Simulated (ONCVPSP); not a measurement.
# Al: generating and testing an ONCV potential

Do these settings give a usable potential? It is generated, then checked for transferability, scattering, ghosts and hardness.

Program: ONCVPSP 4.0.1.1 (patched build). Reference atom: PBEsol, scalar-relativistic, spherical and spin-unpolarised. All values are calculated.

### 1 The design

The settings as typed:

* element: aluminium (Al, Z = 13)
* type: optimised norm-conserving Vanderbilt (ONCV)
* frozen core: [Ne]
* valence charge: 3
* reference configuration: 3s1.5 3p1.5
* partial waves: 3s: rc 1.65 bohr, ncon 4, nbas 8, qcut 4.4 1/bohr, 2 projectors, debl 0.7 Ha; 3p: rc 1.75 bohr, ncon 4, nbas 8, qcut 5.7 1/bohr, 2 projectors, debl 3.1 Ha
* local potential: polynomial inside 1.55 bohr (lpopt 5, dvloc0 6 Ha)
* core correction: not asked for

### 2 Generation

Input file Al.dat:

```
# ATOM AND REFERENCE CONFIGURATION
# atsym  z   nc   nv     iexc    psfile
  Al 13.00    3    2  -116133      upf
#
#   n    l    f
    1    0    2.00
    2    0    2.00
    2    1    6.00
    3    0    1.50
    3    1    1.50
#
# PSEUDOPOTENTIAL AND OPTIMIZATION
# lmax
    1
#
#   l,   rc,      ep,       ncon, nbas, qcut
    0    1.65    0.00    4    8    4.40
    1    1.75    0.00    4    8    5.70
#
# LOCAL POTENTIAL
# lloc, lpopt,  rc(5),   dvloc0
    4    5    1.55    6.00
#
# VANDERBILT-KLEINMAN-BYLANDER PROJECTORs
# l, nproj, debl
    0    2    0.70
    1    2    3.10
#
# MODEL CORE CHARGE
# icmod, fcfact, rcfact
    0    0.00    0.00
#
# LOG DERIVATIVE ANALYSIS
# epsh1, epsh2, depsh
   -2.00    5.00    0.02
#
# OUTPUT GRID
# rlmax, drl
    6.00    0.01
#
# TEST CONFIGURATIONS
# ncnf
    4
# nvcnf
#   n    l    f
    2
    3    0    2.00
    3    1    1.00
#
    2
    3    0    2.00
    3    1    0.00
#
    2
    3    0    1.00
    3    1    0.00
#
    2
    3    0    1.00
    3    1    2.00
#
```

The run is started by

```bash
$ oncvpsp.x < Al.dat > Al.out
```

What the program wrote to Al.out (without the consistency checks and plot data):

```text
ONCVPSP  (Optimized Norm-Conservinng Vanderbilt PSeudopotential)
scalar-relativistic version 4.0.1.1, modified

#   n    l    f        energy (Ha)
    1    0    2.00    -5.5447095E+01
    2    0    2.00    -3.9976520E+00
    2    1    6.00    -2.5896314E+00
    3    0    1.50    -2.9916220E-01
    3    1    1.50    -1.1098923E-01

Reference configufation results
  iterations    25
  all-electron total energy (Ha)   -2.42102891D+02

Begin loop to  construct optimized pseudo wave functions
and semi-local pseudopoentials for all angular momenta

   Wellstate for l =  0  n =  4
     eigenvalue =   0.4008
     asymptotic potential =   0.9008
     half-point radius =  5.0683

Calculating optimized projector #   1

 for l=   0

    Fraction of norm inside rc  0.180813
    Optimizing pswf for qcut=   4.39 a_B^-1,  ecut=   9.65 Ha
    Residual kinetic energy error=  9.71D-05 Ha

    Energy error per electron        Cutoff
         Ha          eV             Ha
         0.01000     0.27211        3.54
         0.00100     0.02721        5.71
         0.00010     0.00272        9.62
         0.00001     0.00027       60.09

Calculating optimized projector #   2

 for l=   0

    Fraction of norm inside rc  0.123433
    Optimizing pswf for qcut=   4.39 a_B^-1,  ecut=   9.65 Ha
    Residual kinetic energy error=  8.27D-04 Ha

    Energy error per electron        Cutoff
         Ha          eV             Ha
         0.01000     0.27211        5.37
         0.00100     0.02721        9.31
         0.00010     0.00272       31.58
         0.00001     0.00027       83.84

   Wellstate for l =  1  n =  5
     eigenvalue =   2.9890
     asymptotic potential =   3.4890
     half-point radius =  3.4054

Calculating optimized projector #   1

 for l=   1

    Fraction of norm inside rc  0.099605
    Optimizing pswf for qcut=   5.69 a_B^-1,  ecut=  16.21 Ha
    Residual kinetic energy error=  5.54D-05 Ha

    Energy error per electron        Cutoff
         Ha          eV             Ha
         0.01000     0.27211        1.35
         0.00100     0.02721        3.03
         0.00010     0.00272       14.62
         0.00001     0.00027       57.95

Calculating optimized projector #   2

 for l=   1

    Fraction of norm inside rc  0.137363
    Optimizing pswf for qcut=   5.69 a_B^-1,  ecut=  16.21 Ha
    Residual kinetic energy error=  1.93D-02 Ha

    Energy error per electron        Cutoff
         Ha          eV             Ha
         0.01000     0.27211       27.01
         0.00100     0.02721       83.22
         0.00010     0.00272       96.14
         0.00001     0.00027      142.42

Construct Vanderbilt / Kleinmman-Bylander projectors

B matrix Hermiticity error, ll=   0
   1   2    1.8785E-05

  Orthonormal projector coefficients -9.4643E+00  7.2651E-01

B matrix Hermiticity error, ll=   1
   1   2   -8.2219E-05

  Orthonormal projector coefficients -7.4871E+00  3.3543E+00

Pseudoatom total energy   -1.839818

Diagnostic tests using Vanderbilt-Kleinman-Bylander pseudopotentials
  1 or more projectors used as specified by nproj input data

   l    rcore       rmatch      e in        delta e   norm test  slope test

   0   1.6589155   1.7092837  -0.2991622   0.0000000   1.0000215   1.0000159
run_diag: lschvkbbe ERROR   2   1   0  60  4.00837792E-01  3.10754013E-01
   0   1.6589155   1.7092837   0.4008378  -0.0900838   0.0373771   0.0520316

   1   1.7506772   1.8038316  -0.1109892   0.0000015   1.0000131   1.0000102
   1   1.7506772   1.8038316   2.9890108  -0.0000001   1.0000880   1.0000880

 Testing for bound ghosts
   n   l    E NL Schr. Eq   E Basis Diag.   E Cutoff

       0                       -2.404004     94.35  WARNING - GHOST(-)
   1   0       -0.299162       -0.276099     94.35

   2   1       -0.110988       -0.061702     97.77

 Testing for highly-localized positive-energy ghosts
       l    <radius>/rc     E Basis Diag.   E Cutoff

Test configuration 0

   n   l     f        eae           eps        diff
   1   0  2.0000  -55.44709511
   2   0  2.0000   -3.99765198
   2   1  6.0000   -2.58963142
   3   0  1.5000   -0.29916220   -0.29916218    2.40D-08
   3   1  1.5000   -0.11098923   -0.11098771    1.52D-06

    Total energies and differences
      AE_ref= -2.42102891D+02  AE_tst= -2.42102891D+02  dif=  0.00D+00
      PS_ref= -1.83981791D+00  PS_tst= -1.83981791D+00  dif= -8.88D-16
      PSP excitation error=  8.88D-16

Test configuration 1

   n   l     f        eae           eps        diff
   1   0  2.0000  -55.41186529
   2   0  2.0000   -3.96331035
   2   1  6.0000   -2.55552771
   3   0  2.0000   -0.28352285   -0.28365390   -1.31D-04
   3   1  1.0000   -0.09884027   -0.09885062   -1.03D-05

    Total energies and differences
      AE_ref= -2.42102891D+02  AE_tst= -2.42196117D+02  dif= -9.32D-02
      PS_ref= -1.83981791D+00  PS_tst= -1.93307831D+00  dif= -9.33D-02
      PSP excitation error=  3.44D-05

Test configuration 2

   n   l     f        eae           eps        diff
   1   0  2.0000  -55.72368339
   2   0  2.0000   -4.26961474
   2   1  6.0000   -2.86222184
   3   0  2.0000   -0.54295255   -0.54331149   -3.59D-04

    Total energies and differences
      AE_ref= -2.42102891D+02  AE_tst= -2.41985320D+02  dif=  1.18D-01
      PS_ref= -1.83981791D+00  PS_tst= -1.72213893D+00  dif=  1.18D-01
      PSP excitation error= -1.08D-04

Test configuration 3

   n   l     f        eae           eps        diff
   1   0  2.0000  -56.18811980
   2   0  2.0000   -4.72014152
   2   1  6.0000   -3.31272871
   3   0  1.0000   -0.86914416   -0.86774524    1.40D-03

    Total energies and differences
      AE_ref= -2.42102891D+02  AE_tst= -2.41280807D+02  dif=  8.22D-01
      PS_ref= -1.83981791D+00  PS_tst= -1.01775986D+00  dif=  8.22D-01
      PSP excitation error=  2.64D-05

Test configuration 4

   n   l     f        eae           eps        diff
   1   0  2.0000  -55.48069377
   2   0  2.0000   -4.03044395
   2   1  6.0000   -2.62216816
   3   0  1.0000   -0.31350631   -0.31330036    2.06D-04
   3   1  2.0000   -0.12214387   -0.12210477    3.91D-05

    Total energies and differences
      AE_ref= -2.42102891D+02  AE_tst= -2.42007998D+02  dif=  9.49D-02
      PS_ref= -1.83981791D+00  PS_tst= -1.74496194D+00  dif=  9.49D-02
      PSP excitation error=  3.70D-05
```

Run time: 2.9 s. Hardware: 1 thread of Neoverse-V1, shared host.

All-electron and pseudo partial waves u(r) = r·R(r), from the program's wave files:

```tsv
r (bohr)	3p AE	3p PS	3s AE	3s PS
0.088	-0.0628	0.0024	0.1367	0.0098
0.175	-0.1483	0.0096	-0.0288	0.0211
0.262	-0.2027	0.0212	-0.1898	0.0351
0.350	-0.2205	0.0371	-0.2798	0.0529
0.438	-0.2082	0.0562	-0.2979	0.0745
0.525	-0.1754	0.0773	-0.2636	0.1000
0.612	-0.1297	0.0998	-0.1961	0.1301
0.700	-0.0759	0.1236	-0.1087	0.1655
0.788	-0.0186	0.1483	-0.0130	0.2058
0.875	0.0388	0.1738	0.0826	0.2495
0.962	0.0952	0.2003	0.1745	0.2956
1.050	0.1498	0.2278	0.2608	0.3429
1.138	0.2014	0.2558	0.3389	0.3899
1.225	0.2489	0.2840	0.4072	0.4354
1.312	0.2928	0.3128	0.4667	0.4797
1.400	0.3334	0.3429	0.5181	0.5225
1.487	0.3700	0.3735	0.5608	0.5617
1.575	0.4035	0.4043	0.5964	0.5964
1.662	0.4332	0.4332	0.6244	0.6244
1.750	0.4597	0.4597	0.6462	0.6462
1.838	0.4828	0.4828	0.6618	0.6618
1.925	0.5025	0.5025	0.6717	0.6717
2.012	0.5192	0.5192	0.6768	0.6768
2.100	0.5332	0.5332	0.6776	0.6775
2.188	0.5444	0.5444	0.6745	0.6745
2.275	0.5531	0.5531	0.6681	0.6681
```

### 3 The configuration tests of the same run

Excitation and ionisation energies from 3s1.5 3p1.5, with the error of the potential.

| valence configuration | charge | ΔE all-electron (eV) | error AE − PS (meV) |
| --- | --- | --- | --- |
| 3s2 3p1 | 0 | -2.537 | +0.9 |
| 3s2 3p0 | +1 | 3.199 | -2.9 |
| 3s1 3p0 | +2 | 22.370 | +0.7 |
| 3s1 3p2 | 0 | 2.582 | +1.0 |

### 4 Does it scatter like the atom?

Taken from the files of the generation run. The phase is arctan(r·R′/R) of the radial function R, unwrapped, with energies in Ha. A pole is an energy at which the radial function vanishes at the test radius. The pseudo phase is shifted by a multiple of π to meet the all-electron one at the reference energy. Levels narrower than the energy grid can be missing from the poles. The last column is the largest difference on the grid between −0.5 and +0.5 Ha.

```tsv
channel	radius (bohr)	reference (Ha)	poles AE	poles PS	window around the reference with phases within 0.05 rad (Ha)	largest difference near zero (rad)
s	1.68	-0.30	2.98	3.05	the whole range	0.000
p	1.77	-0.11	2.79	2.79	-1.9 to 4.1	0.006
```

Phases (rad) along the scan:

```tsv
E (Ha)	p AE	p PS	s AE	s PS
-1.98	1.216	1.164	1.065	1.093
-1.62	1.134	1.102	0.960	0.970
-1.26	1.032	1.011	0.797	0.801
-0.90	0.879	0.866	0.526	0.528
-0.54	0.617	0.611	0.087	0.087
-0.18	0.151	0.151	-0.444	-0.444
0.18	-0.458	-0.461	-0.849	-0.849
0.54	-0.904	-0.911	-1.093	-1.093
0.90	-1.153	-1.162	-1.243	-1.243
1.26	-1.299	-1.306	-1.341	-1.341
1.62	-1.394	-1.399	-1.411	-1.411
1.98	-1.462	-1.466	-1.465	-1.463
2.34	-1.515	-1.517	-1.508	-1.505
2.70	-1.560	-1.560	-1.545	-1.540
3.06	-1.601	-1.601	-1.578	-1.571
3.42	-1.641	-1.644	-1.609	-1.600
3.78	-1.685	-1.698	-1.640	-1.627
4.14	-1.736	-1.792	-1.673	-1.654
4.50	-1.804	-2.124	-1.710	-1.683
4.86	-1.905	-4.181	-1.755	-1.713
```

### 5 Convergence and ghost test

From the same output: the cutoffs (Ha) at which the residual kinetic energy of the hardest occupied pseudo-wave falls to 1 and 0.1 mHa per electron are 5.7 Ha and 15 Ha.

The program's own ghost test: GHOST(-) flagged for s at -65.4 eV; no localised positive-energy state flagged.

Cutoff (Ha) at which the first wave of each channel reaches a given error (Ha per electron):

```tsv
error	s	p
1.0e-02	3.5	1.4
3.2e-03	4.7	1.8
1.0e-03	5.7	3.0
3.2e-04	6.8	11.8
1.0e-04	9.6	14.6
3.2e-05	49.4	24.9
1.0e-05	60.1	57.9
```

### 6 Outcome

| quantity | value |
| --- | --- |
| cutoffs for 1 and 0.1 mHa per electron, occupied waves | 5.7 Ha and 15 Ha |
| bound ghosts | s at -65.42 eV |
| GHOST(+) flags | none at low energy |
| largest test error (AE − PS) | -2.9 meV, for 3s2 3p0 |
| largest phase difference near zero energy, channels read | 0.006 rad |

**Reading.** It has a bound ghost (s), a state that the atom doesn't have, and that rules the file out. The worst unpolarised test, 3s2 3p0, is off by 2.9 meV on 3.2 eV; by total energies transferability rates as very good. Atomic tests can pass in spite of a ghost, since they solve only for the levels asked. By its cutoff, 5.7 Ha for the looser tolerance, it is soft on the atom at that tolerance. The tighter tolerance needs 15 Ha, and converged work needs a cutoff nearer that. At the looser tolerance the 3s wave is the slowest; 3p needs 3 Ha. Near zero energy the phases of the channels with partial waves agree within 0.006 rad.
